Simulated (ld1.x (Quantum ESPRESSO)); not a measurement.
**An RRKJ potential for La, from input to tests**

Do these settings give a usable potential? It is generated, then checked for transferability, scattering, ghosts and hardness.

Program: ld1.x (Quantum ESPRESSO) 7.5. Reference atom: PBE, scalar-relativistic, spherical and spin-unpolarised. All values are calculated.

## (1) Settings

Typed settings, in words:

```json
{"element": "lanthanum (La, Z = 57)", "type": "norm-conserving RRKJ (Kleinman–Bylander form)", "frozen core": "[Kr]", "valence charge": "21", "reference configuration": "4d10 4f0 5s2 5p6 5d1 6s2 6p0", "partial waves": "5s (bound): rc 2.25 bohr; 5p (bound): rc 3.10 bohr; 4d (bound): rc 1.20 bohr; 4f (bound, empty): rc 1.95 bohr", "occupied shells without a wave": "5d, 6s", "local potential": "the f channel", "core correction": "Bessel-smoothed model core inside 0.75 bohr"}
```

An earlier all-electron run gives the scale for the radii.

All-electron outer shells of the reference configuration (PBE, scalar-relativistic, ld1.x):

```tsv
shell	level (eV)	outermost node (bohr)	outermost maximum (bohr)
4s	-266.46	0.34	0.61
4p	-200.00	0.34	0.63
4d	-103.85	0.32	0.68
5s	-38.92	0.77	1.41
5p	-22.40	0.83	1.58
4f	-4.35	–	0.75
6s	-3.68	1.86	3.84
5d	-3.09	0.95	2.21
6p	-1.35	2.21	4.93
```

## (2) The generation run

La.in

```
 &input
   title='La', zed=57., rel=1, dft='PBE', iswitch=3,
   config='[Xe] 4f0 5d1 6s2 6p0',
   nld=4, rlderiv=3.35, eminld=-10.0, emaxld=5.0, deld=0.04
 /
 &inputp
   pseudotype=2, tm=.false., lloc=3,
   nlcc=.true., new_core_ps=.true., rcore=0.75,
   file_pseudopw='La.UPF', file_wfcaegen='ae.wfc', file_wfcncgen='nc.wfc', file_beta='beta', file_chi='chi'
 /
4
5S  1  0   2.00   0.00  2.25  2.25  0.0
5P  2  1   6.00   0.00  3.10  3.10  0.0
4D  3  2  10.00   0.00  1.20  1.20  0.0
4F  4  3   0.00   0.00  1.95  1.95  0.0
 &test
   configts(1)='4d10 4f0 5s2 5p6 5d1 6s2 6p0'
 /
```

Started as:

```bash
$ ld1.x < La.in > La.out
```

Output in La.out (without the banner and most projector matrices):

```text
     Program LD1 v.7.5
     --------------------------- All-electron run ----------------------------

     La
     scalar relativistic calculation

     atomic number is 57.00
     dft =PBE   lsd =0 sic =0 latt =0  beta=0.20 tr2=1.0E-14
     Exchange-correlation= PBE
                           (   1   4   3   4   0   0   0)
     mesh =1253 r(mesh) = 100.17801 a.u. xmin = -7.00 dx = 0.01250
     1 Ry =  13.60569312 eV, c = 137.03599908

     n l     nl                  e(Ry)          e(Ha)          e(eV)
     1 0     1S 1( 2.00)     -2848.2624     -1424.1312    -38752.5841
     2 0     2S 1( 2.00)      -453.4136      -226.7068     -6169.0067
     2 1     2P 1( 6.00)      -406.3601      -203.1801     -5528.8112
     3 0     3S 1( 2.00)       -96.9800       -48.4900     -1319.4804
     3 1     3P 1( 6.00)       -81.9569       -40.9784     -1115.0800
     4 0     4S 1( 2.00)       -19.5843        -9.7922      -266.4581
     4 1     4P 1( 6.00)       -14.6996        -7.3498      -199.9978
     3 2     3D 1(10.00)       -60.3798       -30.1899      -821.5086
     5 0     5S 1( 2.00)        -2.8608        -1.4304       -38.9238
     5 1     5P 1( 6.00)        -1.6464        -0.8232       -22.4001
     4 2     4D 1(10.00)        -7.6327        -3.8164      -103.8486
     4 3     4F 1( 0.00)        -0.3194        -0.1597        -4.3451
     5 2     5D 1( 1.00)        -0.2271        -0.1136        -3.0902
     6 0     6S 1( 2.00)        -0.2704        -0.1352        -3.6794
     6 1     6P 1( 0.00)        -0.0994        -0.0497        -1.3518

     final scf error:  7.1E-15 reached in  24 iterations

     Etot =  -16986.577802 Ry,   -8493.288901 Ha, -231114.164786 eV

     Ekin =   17968.644727 Ry,    8984.322364 Ha,  244475.865997 eV
     Encl =  -41108.807198 Ry,  -20554.403599 Ha, -559313.815392 eV
     Eh   =    6559.768131 Ry,    3279.884065 Ha,   89250.192146 eV
     Exc  =    -406.183462 Ry,    -203.091731 Ha,   -5526.407536 eV

     normalization and overlap integrals

     s(1S/1S) =  1.000000  <r> =   0.0251  <r2> =    0.0009  r(max) =   0.0161
     s(2S/2S) =  1.000000  <r> =   0.1074  <r2> =    0.0136  r(max) =   0.0914
     s(2P/2P) =  1.000000  <r> =   0.0942  <r2> =    0.0108  r(max) =   0.0729
     s(3S/3S) =  1.000000  <r> =   0.2852  <r2> =    0.0929  r(max) =   0.2610
     s(3P/3P) =  1.000000  <r> =   0.2832  <r2> =    0.0930  r(max) =   0.2546
     s(4S/4S) =  1.000000  <r> =   0.6542  <r2> =    0.4827  r(max) =   0.6108
     s(4P/4P) =  1.000000  <r> =   0.6931  <r2> =    0.5459  r(max) =   0.6341
     s(3D/3D) =  1.000000  <r> =   0.2600  <r2> =    0.0797  r(max) =   0.2111
     s(5S/5S) =  1.000000  <r> =   1.5570  <r2> =    2.7222  r(max) =   1.4112
     s(5P/5P) =  1.000000  <r> =   1.8039  <r2> =    3.6867  r(max) =   1.5792
     s(4D/4D) =  1.000000  <r> =   0.7675  <r2> =    0.6831  r(max) =   0.6750
     s(4F/4F) =  1.000000  <r> =   1.1808  <r2> =    1.8762  r(max) =   0.7460
     s(5D/5D) =  1.000000  <r> =   3.0007  <r2> =   10.8668  r(max) =   2.2132
     s(6S/6S) =  1.000000  <r> =   4.4227  <r2> =   22.1303  r(max) =   3.8361
     s(6P/6P) =  1.000000  <r> =   5.9851  <r2> =   41.0268  r(max) =   4.9256

     ------------------------ End of All-electron run ------------------------

     --------------------- Generating NC pseudopotential ---------------------

      Generating local pot.: lloc=3, matching radius rcloc =   1.9500

      Computing core charge for nlcc:

       r > 0.76 : true rho core
      Core charge pseudized with two Bessel functions
      Integrated core pseudo-charge :  15.75

      Wfc   5S  rcut= 2.241  Estimated cut-off energy=       26.57 Ry
      This function has    0 nodes for 0 < r <    2.241

      Wfc   5P  rcut= 3.102  Estimated cut-off energy=       19.36 Ry
      This function has    0 nodes for 0 < r <    3.102

      Wfc   4D  rcut= 1.200  Estimated cut-off energy=      166.67 Ry
      This function has    0 nodes for 0 < r <    1.200

     ------------------- End of pseudopotential generation -------------------

     [... the all-electron block is printed once more ...]


     Computing logarithmic derivative in   3.36429
     Message from routine compute phi:
     negative determinant

      ld=  -0.189876 f2ae  0.069101 faenor  0.603087

       Warning: n=3, l=2 expected 0 nodes, found 1
       Setting wfc to zero for this iteration
       (This warning will only be printed once per wavefunction)

       Warning: n=2, l=1 expected 0 nodes, found 1
       Setting wfc to zero for this iteration
       (This warning will only be printed once per wavefunction)

     Computing logarithmic derivative in   3.36429
     Computing the partial wave expansion
     R is outside the sphere for l=    0 j= 0.00
     R is outside the sphere for l=    1 j= 0.00
     R is outside the sphere for l=    2 j= 0.00
       no projector for channel:   3

     ---------------------- Testing the pseudopotential ----------------------

     La
     scalar relativistic calculation

     atomic number is 57.00   valence charge is 21.00
     dft =PBE   lsd =0 sic =0 latt =0  beta=0.20 tr2=1.0E-14
     mesh =1253 r(mesh) = 100.17801 xmin = -7.00 dx = 0.01250

     n l     nl             e AE (Ry)        e PS (Ry)    De AE-PS (Ry)
     3 2     4D   1(10.00)       -7.63273       -7.63273       -0.00000
     4 3     4F   1( 0.00)       -0.31936       -0.31936       -0.00000
     1 0     5S   1( 2.00)       -2.86085       -2.86084       -0.00000
     2 1     5P   1( 6.00)       -1.64638       -1.64638       -0.00000
     4 2     5D   1( 1.00)       -0.22713       -0.11830       -0.10883  !
     2 0     6S   1( 2.00)       -0.27043       -0.26476       -0.00567  !
     3 1     6P   1( 0.00)       -0.09935       -0.09985        0.00050

     eps = 3.3E-15  iter = 17

     Etot =  -16986.577802 Ry,   -8493.288901 Ha, -231114.164786 eV
     Etotps =  -405.462071 Ry,    -202.731036 Ha,   -5516.592512 eV

     Ekin =     200.091048 Ry,     100.045524 Ha,    2722.377395 eV
     Encl =    -852.437699 Ry,    -426.218850 Ha,  -11598.005744 eV
     Ehrt =     282.478186 Ry,     141.239093 Ha,    3843.311519 eV
     Ecxc =     -76.229067 Ry,     -38.114533 Ha,   -1037.149288 eV
     (Ecc =     -35.818368 Ry,     -17.909184 Ha,    -487.333726 eV)
     Epseu=      40.635460 Ry,      20.317730 Ha,     552.873605 eV

     ---------------------- End of pseudopotential test ----------------------
```

It took 2.1 s on 1 thread of Neoverse-V1, shared host. (Generation and the later configuration tests together.)

All-electron and pseudo partial waves u(r) = r·R(r), from the program's wave files:

| r (bohr) | 4f AE | 4f PS |
| --- | --- | --- |
| 0.155 | 0.1156 | 0.0068 |
| 0.310 | 0.4626 | 0.0904 |
| 0.465 | 0.7499 | 0.3378 |
| 0.620 | 0.8911 | 0.6925 |
| 0.775 | 0.9172 | 0.9731 |
| 0.930 | 0.8794 | 1.0590 |
| 1.085 | 0.8130 | 0.9808 |
| 1.240 | 0.7376 | 0.8380 |
| 1.395 | 0.6622 | 0.7032 |
| 1.550 | 0.5903 | 0.6006 |
| 1.705 | 0.5236 | 0.5246 |
| 1.860 | 0.4629 | 0.4629 |
| 2.015 | 0.4085 | 0.4085 |
| 2.170 | 0.3601 | 0.3601 |
| 2.325 | 0.3174 | 0.3174 |
| 2.480 | 0.2800 | 0.2800 |
| 2.635 | 0.2473 | 0.2473 |
| 2.790 | 0.2188 | 0.2188 |
| 2.945 | 0.1940 | 0.1940 |
| 3.100 | 0.1723 | 0.1723 |
| 3.255 | 0.1533 | 0.1533 |
| 3.410 | 0.1368 | 0.1368 |
| 3.565 | 0.1223 | 0.1223 |
| 3.720 | 0.1095 | 0.1095 |
| 3.875 | 0.0982 | 0.0982 |
| 4.030 | 0.0881 | 0.0881 |

(Part 1 of 2 ends here.)
